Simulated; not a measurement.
# AlH5N2O: molecular dynamics, part 2 of 2

Aim: follow the molecule's vibrations and see whether its bonds hold. The start is relaxed first. Runs: 40 steps of 4 fs at constant energy, with velocities drawn for 500 K; 72 steps of 0.5 fs under a Langevin thermostat at 300 K.

RKS PBE/def2-SVP. Earlier steps stand in the parts before.

### 4 What the atoms did

The trajectory, every 3 steps (energies from step 0):

```csv
time (fs),T (K),potential energy change (meV/atom),total energy change (meV/atom)
0.0,500,0.0,0.00
12.0,1629725,3935.9,167730.87
24.0,1907186,3756.9,195446.69
36.0,1897854,4699.8,195451.35
48.0,1897114,4770.5,195447.67
60.0,1896835,4798.6,195447.69
72.0,1896715,4810.7,195447.72
84.0,1896755,4806.6,195447.71
96.0,1896958,4786.2,195447.65
108.0,1897302,4751.5,195447.49
120.0,1897677,4713.5,195447.24
132.0,1897839,4697.1,195447.14
144.0,1897654,4715.8,195447.24
156.0,1897273,4754.4,195447.49
160.0,1897147,4767.1,195447.56
```

time (fs), T (K) and a bar:
```
      0.0        500 
      8.0     389244 ######
     12.0    1629725 ##########################
     20.0    1894253 ##############################
     28.0    1901427 ##############################
     36.0    1897854 ##############################
     40.0    1897452 ##############################
     48.0    1897114 ##############################
     56.0    1896911 ##############################
     64.0    1896777 ##############################
     68.0    1896737 ##############################
     76.0    1896710 ##############################
     84.0    1896755 ##############################
     92.0    1896873 ##############################
     96.0    1896958 ##############################
    104.0    1897175 ##############################
    112.0    1897434 ##############################
    120.0    1897677 ##############################
    124.0    1897767 ##############################
    132.0    1897839 ##############################
    140.0    1897750 ##############################
    148.0    1897535 ##############################
    152.0    1897405 ##############################
    160.0    1897147 ##############################
```

Bonds that form or break, judged by distance (formed within 1.15 times the sum of covalent radii and held on average over 12 fs, broken when stretched by half; pairs already stretched at the start don't count as bonds):

```csv
time (fs),bond,event
8.0,N4–H6,breaks
8.0,N7–H9,breaks
12.0,O2–H3,breaks
12.0,N4–H5,breaks
20.0,Al1–O2,breaks
20.0,N7–H8,breaks
28.0,Al1–N7,breaks
```

On run 1: The run blows up, reaching 1907186 K, so it describes no real motion.

### 5 Run 2

72 steps of 0.5 fs under a Langevin thermostat at 300 K, from the relaxed start.

input.yaml reads:

```yaml
crystal:
  periodic: [false, false, false]
  atoms:
    - { symbol: Al, position_ang: [-0.044139, -0.05078, -0.059826] }
    - { symbol: O, position_ang: [0.01673, -0.092994, 1.663419] }
    - { symbol: H, position_ang: [-0.761785, 0.067418, 2.216258] }
    - { symbol: "N", position_ang: [1.519966, 0.097524, -0.89768] }
    - { symbol: H, position_ang: [1.68414, -0.021199, -1.897749] }
    - { symbol: H, position_ang: [2.405421, 0.258006, -0.414501] }
    - { symbol: "N", position_ang: [-1.576785, -0.147927, -0.972203] }
    - { symbol: H, position_ang: [-2.481478, -0.423567, -0.587262] }
    - { symbol: H, position_ang: [-1.67157, 0.032119, -1.973357] }
basis:
  gaussian: { orbitals: def2-SVP }
hamiltonian:
  xc: pbe
md:
  timestep: 0.5
  n_steps: 72
  ensemble: nvt_langevin
  temperature: 300.0
  initial_velocities: maxwell_boltzmann
  seed: 566397
  friction: 0.001
```

Run with:

```sh
$ dft run input.yaml --threads 2 --pin off --max-ram 3072MiB --backend cpu --events-out ev --progress --plain --runs-dir out
```

The program printed (excerpt; [...] marks lines left out):

```text
Warning: RAYON_NUM_THREADS=2 ignored (pool sized by the plan → 2); use --threads N
[...]
Functional definition: PBE
[...]
970 factors; their error is unknown
[...]
mean field -11693.08485144 eV, -429.7129424327 hartree, gradient 4.8e-5 eV, S^2 0.000000; 0 other end points of the search recorded, 0 dependent functions left out
[...]
reference -11693.08489079 eV, -429.7129438789 hartree; 20, 20 occupied and 65, 65 virtual orbitals, 970 factors
md step     0: t =     0.00 fs  T =   266.7 K  F+E_penalty+E_count = -11693.08485144 eV  E_kin = 0.310224 eV  (26 SCF iters)
[...]
md step    18: t =     9.00 fs  T =   223.4 K  F+E_penalty+E_count = -11693.01788694 eV  E_kin = 0.259931 eV  (26 SCF iters)
[...]
md step    36: t =    18.00 fs  T =   205.9 K  F+E_penalty+E_count = -11692.98072975 eV  E_kin = 0.239479 eV  (29 SCF iters)
[...]
Total energy: -11692.83703271 eV, -429.7038352623 hartree
Atom 0 at    -0.016539    -0.142224    -0.062427 Å, force     0.077984     0.728019     0.287194 eV/Å
Atom 1 at    -0.156364    -0.138927     1.709818 Å, force     1.375521    -0.245751    -1.763918 eV/Å
Atom 2 at    -0.999931    -0.021321     2.123107 Å, force    -1.133774     0.123872     0.515223 eV/Å
Atom 3 at     1.564499     0.319245    -0.856275 Å, force    -1.193821    -0.250571     1.453069 eV/Å
Atom 4 at     1.750597     0.168309    -1.821206 Å, force     0.072706    -0.198614    -1.378452 eV/Å
Atom 5 at     2.455310     0.358601    -0.382110 Å, force     0.426292     0.015977     0.462391 eV/Å
Atom 6 at    -1.490012    -0.173527    -1.113811 Å, force     2.167701    -0.158761     1.264785 eV/Å
Atom 7 at    -2.403446    -0.161433    -0.760616 Å, force    -1.963293    -0.071625     0.904043 eV/Å
Atom 8 at    -1.544212    -0.144926    -2.097931 Å, force     0.170683     0.057455    -1.744334 eV/Å
Dipole moment:    -0.209155    -0.092536    -0.254836 e Å
```

Wall time 1.9 min (2 threads of Intel Xeon Platinum 8259CL at 2.50GHz (Skylake/Cascade Lake), shared host); peak memory 0.14 GiB.

### 6 What the atoms did

The trajectory, every 3 steps (energies from step 0):

```csv
time (fs),T (K),potential energy change (meV/atom)
0.0,267,0.0
1.5,191,10.1
3.0,168,13.5
4.5,228,4.8
6.0,177,12.8
7.5,138,18.2
9.0,223,7.4
10.5,163,15.1
12.0,125,20.3
13.5,193,11.4
15.0,177,14.0
16.5,122,22.2
18.0,206,11.6
19.5,191,13.7
21.0,149,20.2
22.5,202,14.1
24.0,224,10.5
25.5,145,20.1
27.0,169,17.6
28.5,183,16.3
30.0,119,24.9
31.5,114,25.3
33.0,184,16.8
34.5,141,23.6
36.0,109,27.5
```

time (fs), T (K) and a bar:
```
      0.0        267 ##############################
      1.5        191 ################
      3.0        168 ###########
      4.5        228 #######################
      6.5        143 ######
      8.0        169 ###########
      9.5        219 #####################
     11.0        134 #####
     12.5        144 #######
     14.0        202 ##################
     15.5        148 #######
     17.0        141 ######
     19.0        208 ###################
     20.5        152 ########
     22.0        175 ############
     23.5        230 #######################
     25.0        170 ############
     26.5        146 #######
     28.0        193 ################
     29.5        138 ######
     31.5        114 #
     33.0        184 ##############
     34.5        141 ######
     36.0        109
```

### 7 Frames from the trajectory

Positions (Å) and forces (eV/Å):

```xyz
9
time_fs=4.5 T=228 dE=0.0434
Al   -0.036   -0.066   -0.052   -0.255    0.050   -0.452
O    -0.009   -0.097    1.645   -0.241    0.028    0.905
H    -0.816    0.071    2.164    0.268   -0.061   -0.092
N     1.510    0.125   -0.885    0.257   -0.053   -0.452
H     1.661   -0.016   -1.893    0.092    0.077    0.432
H     2.387    0.276   -0.383    0.034   -0.018   -0.162
N    -1.557   -0.150   -0.976   -0.240   -0.034   -0.050
H    -2.487   -0.368   -0.580    0.444    0.146   -0.497
H    -1.565    0.048   -1.986   -0.358   -0.135    0.367
9
time_fs=9.0 T=223 dE=0.0670
Al   -0.031   -0.082   -0.049   -0.304    0.099   -0.595
O    -0.037   -0.103    1.635    0.246   -0.084    0.992
H    -0.849    0.081    2.118   -0.220    0.034    0.265
N     1.504    0.154   -0.873    0.209   -0.018   -0.147
H     1.669    0.001   -1.863    0.129   -0.011   -0.196
H     2.378    0.291   -0.375    0.267    0.030    0.050
N    -1.537   -0.153   -0.979    0.438   -0.019    0.117
H    -2.474   -0.299   -0.635   -0.491   -0.091    0.033
H    -1.514    0.037   -1.971   -0.274    0.060   -0.518
9
time_fs=13.5 T=193 dE=0.1028
Al   -0.025   -0.096   -0.049   -0.269    0.162   -0.355
O    -0.062   -0.108    1.637   -0.417    0.059    1.368
H    -0.899    0.087    2.105    0.476   -0.132   -0.166
N     1.500    0.185   -0.864    1.236   -0.063   -0.829
H     1.707    0.024   -1.867   -0.205    0.096    0.580
H     2.396    0.308   -0.373   -0.277   -0.029   -0.073
N    -1.514   -0.154   -0.985   -1.464    0.035   -1.054
H    -2.509   -0.243   -0.683    0.954    0.010   -0.168
H    -1.509    0.028   -2.010   -0.036   -0.138    0.696
9
time_fs=18.0 T=206 dE=0.1041
Al   -0.021   -0.111   -0.051   -0.152    0.286   -0.033
O    -0.087   -0.113    1.653    0.562   -0.167    0.279
H    -0.917    0.078    2.091   -0.470    0.080    0.341
N     1.509    0.216   -0.865    0.276   -0.018    0.280
H     1.722    0.052   -1.835    0.008   -0.102   -0.670
H     2.388    0.318   -0.368    0.237    0.046    0.253
N    -1.504   -0.154   -1.003    0.217   -0.085   -0.209
H    -2.466   -0.184   -0.737   -0.916   -0.163    0.644
H    -1.514   -0.002   -1.996    0.237    0.123   -0.884
9
time_fs=22.5 T=202 dE=0.1269
Al   -0.018   -0.124   -0.053   -0.127    0.422    0.217
O    -0.107   -0.118    1.673   -0.657    0.094    0.398
H    -0.973    0.069    2.111    0.829   -0.205   -0.410
N     1.522    0.247   -0.865    0.657   -0.271   -0.593
H     1.731    0.070   -1.872   -0.172    0.159    0.896
H     2.404    0.336   -0.341   -0.241   -0.044   -0.225
N    -1.497   -0.156   -1.029   -1.554    0.086   -1.133
H    -2.502   -0.153   -0.704    1.332   -0.091   -0.396
H    -1.485   -0.029   -2.076   -0.067   -0.150    1.247
9
time_fs=27.0 T=169 dE=0.1585
Al   -0.016   -0.134   -0.056   -0.114    0.582    0.266
O    -0.126   -0.123    1.696    1.075   -0.258   -1.133
H    -0.967    0.041    2.109   -0.873    0.140    0.445
N     1.542    0.276   -0.868   -0.849   -0.180    1.041
H     1.731    0.101   -1.837    0.211   -0.138   -0.858
H     2.405    0.342   -0.343    0.422    0.018    0.155
N    -1.505   -0.159   -1.064    1.906   -0.249    1.178
H    -2.420   -0.142   -0.693   -1.553   -0.050    0.339
H    -1.459   -0.077   -2.050   -0.224    0.136   -1.434
9
time_fs=31.5 T=114 dE=0.2274
Al   -0.016   -0.141   -0.059   -0.034    0.664    0.287
O    -0.140   -0.130    1.707   -0.750    0.071   -0.444
H    -1.022    0.020    2.141    1.012   -0.200   -0.570
N     1.555    0.299   -0.863    0.152   -0.477   -0.384
H     1.752    0.130   -1.883   -0.212    0.178    1.163
H     2.448    0.351   -0.343   -0.407   -0.060   -0.299
N    -1.497   -0.166   -1.090   -0.906   -0.010   -0.248
H    -2.477   -0.140   -0.672    1.462   -0.110   -0.992
H    -1.478   -0.109   -2.146   -0.317   -0.056    1.487
9
time_fs=36.0 T=109 dE=0.2479
Al   -0.017   -0.142   -0.062    0.078    0.728    0.287
O    -0.156   -0.139    1.710    1.375   -0.246   -1.764
H    -1.000   -0.021    2.123   -1.134    0.124    0.515
N     1.565    0.319   -0.856   -1.194   -0.251    1.453
H     1.751    0.168   -1.821    0.073   -0.199   -1.379
H     2.455    0.359   -0.382    0.426    0.016    0.462
N    -1.490   -0.173   -1.114    2.168   -0.159    1.265
H    -2.403   -0.161   -0.761   -1.963   -0.072    0.904
H    -1.544   -0.145   -2.098    0.171    0.058   -1.744
```

Reading of run 2. Against a set 300 K the second half averages 164 K with a spread of 37 K; 19 meV/atom has gone into potential energy, and a thermostat that acts over some 1000 fs has not made it up in 36 fs. No bond forms or breaks.

### 8 Results

This closing draws on all 2 parts.

| quantity | value |
| --- | --- |
| relaxation of the start | 10 moves, 1.131 eV lower |
| run 1: length | 40 steps of 4 fs |
| run 1: temperature, first and last step | 500 and 1897147 K |
| run 1: temperature, second half | mean 1897349 K, from 1896724 to 1897839 K |
| run 1: potential energy, second half | +4747 meV/atom from this run's first step |
| run 1: largest change of the total energy | 195476.19 meV/atom |
| run 1: bonds formed or broken | 7 |
| run 2: length | 72 steps of 0.5 fs |
| run 2: temperature, first and last step | 267 and 109 K |
| run 2: temperature, second half | mean 164 K, from 98 to 230 K |
| run 2: potential energy, second half | +19 meV/atom from this run's first step |
| run 2: bonds formed or broken | 0 |

Mean temperatures of the second halves: none that means anything (unstable run), 164 K. Bonds changed in run 1 (an artefact of the unstable or too long step). 36 fs on 9 atoms is far too short and small for converged averages. The nuclei move classically, without zero-point motion, which matters most for hydrogen.
